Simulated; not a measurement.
**The first electron to leave Au⁶⁺**

Au⁶⁺ stands in [Xe] 4f14 5d(3/2: 4, 5/2: 1). From which sub-shell is an electron easiest to take? Each removal is a run of its own. The parent's configuration is the lowest that an earlier search found at this level.

Method: Dirac Kohn-Sham, BLYP, spin-unpolarised, spherical densities, finite nucleus. Code: a radial shooting solver on a logarithmic mesh, Libxc functionals.

3 further runs of the same task are left out: 3 set aside as unsound or not needed.

## 1. The atom as given

* element: gold (Z = 79)
* charge: +6
* electrons: 73
* configuration: [Xe] 4f14 5d(3/2: 4, 5/2: 1)
* nuclear rms radius: 5.4371 fm

In the logs a row gives level, spin channel, occupation and eigenvalue; Etot, Ekin, Encl (electron-nucleus), Eh (Hartree) and Exc are energies, all in hartree; err is the last residual, it the number of iterations.

A shell typed twice in an input gives the lower j, then the higher j.

## 2. The parent, Au⁶⁺

From an earlier run at this level the parent has E = -19035.721180 hartree and these outer levels (eV):

| level | occupation | energy (eV) |
| --- | --- | --- |
| 4d5/2 | 6 | -405.94 |
| 5s1/2 | 2 | -194.22 |
| 4f5/2 | 6 | -171.04 |
| 4f7/2 | 8 | -167.20 |
| 5p1/2 | 2 | -157.19 |
| 5p3/2 | 4 | -139.54 |
| 5d3/2 | 4 | -87.132 |
| 5d5/2 | 1 | -84.845 |

## 3. Remove 5d5/2: [Xe] 4f14 5d(3/2: 4, 5/2: 0)

The run's settings:

```text
Z 79
configuration [Xe] 4f14 5d4 5d0
relativity Dirac
functional b88,lyp
spin unpolarised
j_filling energy
nucleus finite rms 5.4371 fm
c 137.035999084
```

What it wrote:

```text
1s1/2   1   2.0000       -2966.62863665
2s1/2   1   2.0000        -526.35767065
2p1/2   1   2.0000        -505.09272437
2p3/2   1   4.0000        -437.62122534
3s1/2   1   2.0000        -127.25010009
3p1/2   1   2.0000        -117.65011679
3p3/2   1   4.0000        -102.75966174
3d3/2   1   4.0000         -86.75639126
3d5/2   1   6.0000         -83.55499224
4s1/2   1   2.0000         -30.70284556
4p1/2   1   2.0000         -26.60094768
4p3/2   1   4.0000         -23.02639450
4d3/2   1   4.0000         -16.29886482
4d5/2   1   6.0000         -15.63265749
4f5/2   1   6.0000          -6.99753224
4f7/2   1   8.0000          -6.85639386
5s1/2   1   2.0000          -7.81812691
5p1/2   1   2.0000          -6.44759731
5p3/2   1   4.0000          -5.78524535
5d3/2   1   4.0000          -3.81933030
5d5/2   1   0.0000          -3.72961204
Etot -19032.299484550906
Ekin 21853.433780103223
Encl -47640.87375532754
Eh 7117.826190142467
Exc -362.6856994690535
err 1.3490314029737773e-08
it 15
```

E − E(parent) = 93.109 eV.

## 4. Remove 5d3/2: [Xe] 4f14 5d(3/2: 3, 5/2: 1)

Settings, as their differences from step 3:

```diff
@@ -1,3 +1,3 @@
 Z 79
-configuration [Xe] 4f14 5d4 5d0
+configuration [Xe] 4f14 5d3 5d1
 relativity Dirac
```

What it wrote:

```text
1s1/2   1   2.0000       -2966.64324971
2s1/2   1   2.0000        -526.37102345
2p1/2   1   2.0000        -505.10648505
2p3/2   1   4.0000        -437.63474353
3s1/2   1   2.0000        -127.26197346
3p1/2   1   2.0000        -117.66204730
3p3/2   1   4.0000        -102.77152633
3d3/2   1   4.0000         -86.76830939
3d5/2   1   6.0000         -83.56687112
4s1/2   1   2.0000         -30.71426285
4p1/2   1   2.0000         -26.61236979
4p3/2   1   4.0000         -23.03781250
4d3/2   1   4.0000         -16.31024114
4d5/2   1   6.0000         -15.64401790
4f5/2   1   6.0000          -7.00864527
4f7/2   1   8.0000          -6.86748692
5s1/2   1   2.0000          -7.82690395
5p1/2   1   2.0000          -6.45582994
5p3/2   1   4.0000          -5.79275291
5d3/2   1   3.0000          -3.82528740
5d5/2   1   1.0000          -3.73536086
Etot -19032.209662126268
Ekin 21853.16717430924
Encl -47639.72943995051
Eh 7117.020074413114
Exc -362.6674708981109
err 1.343556336239883e-08
it 15
```

E − E(parent) = 95.553 eV.

## 5. Remove 5p3/2: [Kr] 4d10 4f14 5s2 5p(1/2: 2, 3/2: 3) 5d(3/2: 4, 5/2: 1)

Settings, as their differences from step 4:

```diff
@@ -1,3 +1,3 @@
 Z 79
-configuration [Xe] 4f14 5d3 5d1
+configuration [Kr] 4d10 4f14 5s2 5p2 5p3 5d4 5d1
 relativity Dirac
```

What it wrote:

```text
1s1/2   1   2.0000       -2966.76448964
2s1/2   1   2.0000        -526.46584074
2p1/2   1   2.0000        -505.20524817
2p3/2   1   4.0000        -437.73074585
3s1/2   1   2.0000        -127.35237080
3p1/2   1   2.0000        -117.75294904
3p3/2   1   4.0000        -102.86207029
3d3/2   1   4.0000         -86.85781700
3d5/2   1   6.0000         -83.65631591
4s1/2   1   2.0000         -30.80384734
4p1/2   1   2.0000         -26.70196227
4p3/2   1   4.0000         -23.12707004
4d3/2   1   4.0000         -16.39875074
4d5/2   1   6.0000         -15.73232030
4f5/2   1   6.0000          -7.09479074
4f7/2   1   8.0000          -6.95342344
5s1/2   1   2.0000          -7.88976102
5p1/2   1   2.0000          -6.51436299
5p3/2   1   3.0000          -5.84558030
5d3/2   1   4.0000          -3.86649640
5d5/2   1   1.0000          -3.77504132
Etot -19030.236355057772
Ekin 21851.110309393953
Encl -47629.75968309937
Eh 7110.919767306394
Exc -362.50674865874703
err 1.3019518561788852e-08
it 15
```

E − E(parent) = 149.25 eV.

## 6. Remove 5p1/2: [Kr] 4d10 4f14 5s2 5p(1/2: 1, 3/2: 4) 5d(3/2: 4, 5/2: 1)

The run's settings:

```text
Z 79
configuration [Kr] 4d10 4f14 5s2 5p1 5p4 5d4 5d1
relativity Dirac
functional b88,lyp
spin unpolarised
j_filling energy
nucleus finite rms 5.4371 fm
c 137.035999084
```

What it wrote:

```text
1s1/2   1   2.0000       -2966.82732646
2s1/2   1   2.0000        -526.51502199
2p1/2   1   2.0000        -505.25552461
2p3/2   1   4.0000        -437.77983974
3s1/2   1   2.0000        -127.39711005
3p1/2   1   2.0000        -117.79792207
3p3/2   1   4.0000        -102.90664085
3d3/2   1   4.0000         -86.90252191
3d5/2   1   6.0000         -83.70090596
4s1/2   1   2.0000         -30.84707551
4p1/2   1   2.0000         -26.74510463
4p3/2   1   4.0000         -23.16999150
4d3/2   1   4.0000         -16.44115418
4d5/2   1   6.0000         -15.77456892
4f5/2   1   6.0000          -7.13538936
4f7/2   1   8.0000          -6.99387694
5s1/2   1   2.0000          -7.91534657
5p1/2   1   1.0000          -6.53762495
5p3/2   1   4.0000          -5.86583894
5d3/2   1   4.0000          -3.88112742
5d5/2   1   1.0000          -3.78895681
Etot -19029.56606977337
Ekin 21848.710158999427
Encl -47623.84106517235
Eh 7108.0090951496895
Exc -362.4442587501336
err 1.2828857364948279e-08
it 15
```

E − E(parent) = 167.49 eV.

## 7. Results

| case | final configuration | Δ-SCF (eV) | −ε of the level emptied (eV) |
| --- | --- | --- | --- |
| remove 5d5/2 | [Xe] 4f14 5d(3/2: 4, 5/2: 0) | 93.109 | 84.845 |
| remove 5d3/2 | [Xe] 4f14 5d(3/2: 3, 5/2: 1) | 95.553 | 87.132 |
| remove 5p3/2 | [Kr] 4d10 4f14 5s2 5p(1/2: 2, 3/2: 3) 5d(3/2: 4, 5/2: 1) | 149.25 | 139.54 |
| remove 5p1/2 | [Kr] 4d10 4f14 5s2 5p(1/2: 1, 3/2: 4) 5d(3/2: 4, 5/2: 1) | 167.49 | 157.19 |

In words: Removal from 5d5/2 costs least (93.109 eV), ahead of 5d3/2 (95.553 eV). 5d5/2 is also the highest occupied level of the parent. NIST lists 94 eV (theoretical), between the same two configurations. Spin polarisation and multiplet splitting are left out, so open shells lie too high by an amount that depends on their filling.

Timing: 5 timed runs behind this took 0.15 s of wall time each, on one thread (processor not recorded).
